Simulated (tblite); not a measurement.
# C2H10NPSi (SMILES CN(C)[SiH2]P): a chain of runs

Wanted: energy and gradient (IPEA1-xTB), then energy and forces (IPEA1-xTB), then energy and forces (IPEA1-xTB) of C2H10NPSi. The setting varied is the electronic temperature. The job is set up through a Python script.

The calculation is run with tblite 0.8.0.

6 further runs of the same task are left out: 6 set aside as unsound or not needed.

**1. The molecule**

The species is C2H10NPSi (15 atoms), meant as a singlet with charge 0. SMILES: `CN(C)[SiH2]P`. Geometry: relaxed at GFN2-xTB. This is one conformer, not always the lowest.

Bond lengths: C1–N2 1.441 Å, N2–C3 1.439 Å, N2–Si4 1.713 Å, Si4–P5 2.239 Å, C1–H6 1.090 Å, C1–H7 1.094 Å, C1–H8 1.097 Å, C3–H9 1.096 Å, C3–H10 1.086 Å, C3–H11 1.093 Å, Si4–H12 1.479 Å, Si4–H13 1.468 Å, P5–H14 1.383 Å, P5–H15 1.380 Å. Some angles: C1–N2–C3 112.8°, C1–N2–Si4 124.2°, C3–N2–Si4 120.0°, N2–Si4–P5 106.1°, N2–C1–H6 109.7°, N2–C1–H7 109.9°, N2–C1–H8 111.7°, N2–C3–H9 111.6°, N2–C3–H10 109.6°, N2–C3–H11 110.0°.

**2. Energy and forces at IPEA1-xTB (electronic temperature 50 K) (run 1)**

Contents of job.py:

```python
# IPEA1-xTB energy and gradient
import json
import numpy as np
from tblite.interface import Calculator

symbols = ["C", "N", "C", "Si", "P", "H", "H", "H", "H", "H", "H", "H", "H", "H", "H"]
numbers = np.array([6, 7, 6, 14, 15, 1, 1, 1, 1, 1, 1, 1, 1, 1, 1])
positions = np.array([  # bohr
    [-0.591503, -2.600358, -1.268120],
    [0.822239, -0.748180, 0.142391],
    [2.612187, -1.868240, 1.857393],
    [-0.108603, 2.325705, 0.552953],
    [-2.466867, 3.298460, -2.823496],
    [-1.872794, -1.650430, -2.571067],
    [0.700106, -3.785197, -2.364047],
    [-1.699053, -3.831136, -0.021637],
    [1.666738, -2.969346, 3.335386],
    [3.721305, -0.392874, 2.753879],
    [3.883841, -3.129027, 0.826925],
    [-1.480411, 2.833285, 2.935633],
    [2.182086, 3.890814, 0.547340],
    [-4.767061, 2.796700, -1.689642],
    [-2.602210, 5.829805, -2.213871],
])

calculator = Calculator("IPEA1-xTB", numbers, positions, charge=0, uhf=0)
calculator.set("temperature", 50 * 3.166811563e-6)  # kelvin to hartree
sp = calculator.singlepoint()

print(f"Energy: {sp.get('energy') * 2625.4996:.8f} kJ/mol")
eps = np.atleast_2d(sp.get("orbital-energies")) * 27.211386
occ = np.atleast_2d(sp.get("orbital-occupations"))
filled = occ.sum(axis=0) if eps.shape[0] == 1 else occ[0]
homo = np.nonzero(filled > 0.5)[0].max()
print("  MO   occupation   energy/eV")
for i in range(max(0, homo - 4), min(eps.shape[1], homo + 5)):
    print(f"{i + 1:4d} {filled[i]:10.4f} {eps[0, i]:12.4f}")
mu = sp.get("dipole") * 2.541746
print(f"|mu|: {np.linalg.norm(mu):.4f} D, components " + " ".join(f"{c:.4f}" for c in mu))
q = sp.get("charges")
g = sp.get("gradient")
print("atom     charge      dE/dx        dE/dy        dE/dz   (Eh/bohr)")
for i, s in enumerate(symbols):
    print(f"{s:<2}{i + 1:<3} {q[i]:9.4f} {g[i, 0]:12.7f} {g[i, 1]:12.7f} {g[i, 2]:12.7f}")
print(f"gradient norm {np.linalg.norm(g):.6f} Eh/bohr")
out = {k: np.asarray(sp.get(k)).tolist() for k in ("energy", "gradient", "charges", "dipole", "orbital-energies", "orbital-occupations")}
out.update(symbols=symbols, positions=(positions * 0.529177210903).tolist())
json.dump(out, open("results.json", "w"))
```

Command:

```sh
$ python job.py
```

The program printed:

```text
------------------------------------------------------------
  cycle        total energy    energy error   density error
------------------------------------------------------------
      1     -18.67692548763  -1.8929312E+01   4.4211669E-01
      2     -18.76749223194  -9.0566744E-02   2.6147137E-01
      3     -18.72958977130   3.7902461E-02   1.3583288E-01
[... 6 lines of this table left out ...]
     10     -18.80093318298  -1.7878072E-09   7.3197362E-06
------------------------------------------------------------

 total:                                   0.010 sec
Energy: -49361.84255153 kJ/mol
  MO   occupation   energy/eV
  12     2.0000     -13.3339
  13     2.0000     -12.7585
  14     2.0000     -12.3571
[... 6 lines of this table left out ...]
|mu|: 2.2659 D, components -0.2775 -1.4402 1.7272
atom     charge      dE/dx        dE/dy        dE/dz   (Eh/bohr)
C 1      0.0116    0.0043865    0.0176966    0.0097922
N 2     -0.2219    0.0128156   -0.0164838   -0.0039192
C 3      0.0132   -0.0135055    0.0166397   -0.0092983
[... 11 lines of this table left out ...]
H 15     0.0307   -0.0010314    0.0031946    0.0049296
gradient norm 0.058489 Eh/bohr
```

Run time: 0.14 s. Hardware: 1 thread of Intel Xeon Platinum 8375C at 2.90GHz (Ice Lake), shared host.

**3. Energy and gradient at IPEA1-xTB (run 2)**

Contents of job.py:

```python
import json
import numpy as np
from tblite.interface import Calculator

symbols = ["C", "N", "C", "Si", "P", "H", "H", "H", "H", "H", "H", "H", "H", "H", "H"]
numbers = np.array([6, 7, 6, 14, 15, 1, 1, 1, 1, 1, 1, 1, 1, 1, 1])
positions = np.array([  # bohr
    [-0.591503, -2.600358, -1.268120],
    [0.822239, -0.748180, 0.142391],
    [2.612187, -1.868240, 1.857393],
    [-0.108603, 2.325705, 0.552953],
    [-2.466867, 3.298460, -2.823496],
    [-1.872794, -1.650430, -2.571067],
    [0.700106, -3.785197, -2.364047],
    [-1.699053, -3.831136, -0.021637],
    [1.666738, -2.969346, 3.335386],
    [3.721305, -0.392874, 2.753879],
    [3.883841, -3.129027, 0.826925],
    [-1.480411, 2.833285, 2.935633],
    [2.182086, 3.890814, 0.547340],
    [-4.767061, 2.796700, -1.689642],
    [-2.602210, 5.829805, -2.213871],
])

xtb = Calculator("IPEA1-xTB", numbers, positions, charge=0, uhf=0)
xtb.set("temperature", 300 * 3.166811563e-6)  # kelvin to hartree
res = xtb.singlepoint()

print(f"E(total): {res.get('energy') * 2625.4996:.8f} kJ/mol")
eps = np.atleast_2d(res.get("orbital-energies")) * 27.211386
occ = np.atleast_2d(res.get("orbital-occupations"))
filled = occ.sum(axis=0) if eps.shape[0] == 1 else occ[0]
homo = np.nonzero(filled > 0.5)[0].max()
print("  MO   occupation   energy/eV")
for i in range(max(0, homo - 4), min(eps.shape[1], homo + 5)):
    print(f"{i + 1:4d} {filled[i]:10.4f} {eps[0, i]:12.4f}")
mu = res.get("dipole") * 2.541746
print(f"Dipole moment: {np.linalg.norm(mu):.4f} D, components " + " ".join(f"{c:.4f}" for c in mu))
q = res.get("charges")
g = res.get("gradient")
print("atom     charge      dE/dx        dE/dy        dE/dz   (Eh/bohr)")
for i, s in enumerate(symbols):
    print(f"{s:<2}{i + 1:<3} {q[i]:9.4f} {g[i, 0]:12.7f} {g[i, 1]:12.7f} {g[i, 2]:12.7f}")
print(f"gradient norm {np.linalg.norm(g):.6f} Eh/bohr")
out = {k: np.asarray(res.get(k)).tolist() for k in ("energy", "gradient", "charges", "dipole", "orbital-energies", "orbital-occupations")}
out.update(symbols=symbols, positions=(positions * 0.529177210903).tolist())
json.dump(out, open("results.json", "w"))
```

Command:

```sh
$ python job.py
```

The program printed:

```text
------------------------------------------------------------
  cycle        total energy    energy error   density error
------------------------------------------------------------
      1     -18.67692548763  -1.8929312E+01   4.4211669E-01
      2     -18.76749223194  -9.0566744E-02   2.6147137E-01
      3     -18.72958977130   3.7902461E-02   1.3583288E-01
[... 6 lines of this table left out ...]
     10     -18.80093318298  -1.7878072E-09   7.3197362E-06
------------------------------------------------------------

 total:                                   0.010 sec
E(total): -49361.84255153 kJ/mol
  MO   occupation   energy/eV
  12     2.0000     -13.3339
  13     2.0000     -12.7585
  14     2.0000     -12.3571
[... 5 lines of this table left out ...]
  20     0.0000      -4.2530
Dipole moment: 2.2659 D, components -0.2775 -1.4402 1.7272
atom     charge      dE/dx        dE/dy        dE/dz   (Eh/bohr)
C 1      0.0116    0.0043865    0.0176966    0.0097922
N 2     -0.2219    0.0128156   -0.0164838   -0.0039192
C 3      0.0132   -0.0135055    0.0166397   -0.0092983
[... 11 lines of this table left out ...]
H 15     0.0307   -0.0010314    0.0031946    0.0049296
gradient norm 0.058489 Eh/bohr
```

Wall time 0.14 s (1 thread of Intel Xeon Platinum 8375C at 2.90GHz (Ice Lake), shared host).

**4. Energy and forces at IPEA1-xTB (electronic temperature 1000 K) (run 3)**

Contents of xtb_job.py:

```python
"""IPEA1-xTB energy and gradient"""
import json
import numpy as np
from tblite.interface import Calculator

symbols = ["C", "N", "C", "Si", "P", "H", "H", "H", "H", "H", "H", "H", "H", "H", "H"]
numbers = np.array([6, 7, 6, 14, 15, 1, 1, 1, 1, 1, 1, 1, 1, 1, 1])
positions = np.array([  # bohr
    [-0.591503, -2.600358, -1.268120],
    [0.822239, -0.748180, 0.142391],
    [2.612187, -1.868240, 1.857393],
    [-0.108603, 2.325705, 0.552953],
    [-2.466867, 3.298460, -2.823496],
    [-1.872794, -1.650430, -2.571067],
    [0.700106, -3.785197, -2.364047],
    [-1.699053, -3.831136, -0.021637],
    [1.666738, -2.969346, 3.335386],
    [3.721305, -0.392874, 2.753879],
    [3.883841, -3.129027, 0.826925],
    [-1.480411, 2.833285, 2.935633],
    [2.182086, 3.890814, 0.547340],
    [-4.767061, 2.796700, -1.689642],
    [-2.602210, 5.829805, -2.213871],
])

calculator = Calculator("IPEA1-xTB", numbers, positions, charge=0, uhf=0)
calculator.set("temperature", 1000 * 3.166811563e-6)  # kelvin to hartree
sp = calculator.singlepoint()

print(f"Energy: {sp.get('energy') * 2625.4996:.8f} kJ/mol")
eps = np.atleast_2d(sp.get("orbital-energies")) * 27.211386
occ = np.atleast_2d(sp.get("orbital-occupations"))
filled = occ.sum(axis=0) if eps.shape[0] == 1 else occ[0]
homo = np.nonzero(filled > 0.5)[0].max()
print("  MO   occupation   energy/eV")
for i in range(max(0, homo - 4), min(eps.shape[1], homo + 5)):
    print(f"{i + 1:4d} {filled[i]:10.4f} {eps[0, i]:12.4f}")
mu = sp.get("dipole") * 2.541746
print(f"Dipole moment: {np.linalg.norm(mu):.4f} D, components " + " ".join(f"{c:.4f}" for c in mu))
q = sp.get("charges")
g = sp.get("gradient")
print("atom     charge      dE/dx        dE/dy        dE/dz   (Eh/bohr)")
for i, s in enumerate(symbols):
    print(f"{s:<2}{i + 1:<3} {q[i]:9.4f} {g[i, 0]:12.7f} {g[i, 1]:12.7f} {g[i, 2]:12.7f}")
print(f"gradient norm {np.linalg.norm(g):.6f} Eh/bohr")
out = {k: np.asarray(sp.get(k)).tolist() for k in ("energy", "gradient", "charges", "dipole", "orbital-energies", "orbital-occupations")}
out.update(symbols=symbols, positions=(positions * 0.529177210903).tolist())
json.dump(out, open("results.json", "w"))
```

Command:

```sh
$ python xtb_job.py
```

The program printed:

```text
------------------------------------------------------------
  cycle        total energy    energy error   density error
------------------------------------------------------------
      1     -18.67692548763  -1.8929312E+01   4.4211669E-01
      2     -18.76749223194  -9.0566744E-02   2.6147137E-01
      3     -18.72958977130   3.7902461E-02   1.3583288E-01
[... 6 lines of this table left out ...]
     10     -18.80093318298  -1.7878001E-09   7.3197362E-06
------------------------------------------------------------

 total:                                   0.016 sec
Energy: -49361.84255153 kJ/mol
  MO   occupation   energy/eV
  12     2.0000     -13.3339
  13     2.0000     -12.7585
  14     2.0000     -12.3571
[... 5 lines of this table left out ...]
  20     0.0000      -4.2530
Dipole moment: 2.2659 D, components -0.2775 -1.4402 1.7272
atom     charge      dE/dx        dE/dy        dE/dz   (Eh/bohr)
C 1      0.0116    0.0043865    0.0176966    0.0097922
N 2     -0.2219    0.0128156   -0.0164838   -0.0039192
C 3      0.0132   -0.0135055    0.0166397   -0.0092983
[... 11 lines of this table left out ...]
H 15     0.0307   -0.0010314    0.0031946    0.0049296
gradient norm 0.058489 Eh/bohr
```

Run time: 0.2 s. Hardware: 1 thread of Intel Xeon Platinum 8375C at 2.90GHz (Ice Lake), shared host.

**5. Results**

```
                                  quantity         value
            run 1, IPEA1-xTB: total energy  -18.80093 Eh
           run 1, IPEA1-xTB: dipole moment        2.27 D
             run 1, IPEA1-xTB: HOMO energy     -10.88 eV
             run 1, IPEA1-xTB: LUMO energy      -5.93 eV
           run 1, IPEA1-xTB: HOMO–LUMO gap       4.94 eV
run 1, IPEA1-xTB: largest force on an atom    1.390 eV/Å
```

In words: The largest force (run 1, IPEA1-xTB) is 1.39 eV/Å: the shape isn't a stationary point for this species at this level. The largest force (run 3, IPEA1-xTB) is 1.39 eV/Å: the shape isn't a stationary point for this species at this level. The largest force (run 2, IPEA1-xTB) is 1.39 eV/Å: the shape isn't a stationary point for this species at this level. Mulliken charges (run 2, IPEA1-xTB) run from -0.22 on N2 to +0.17 on Si4.
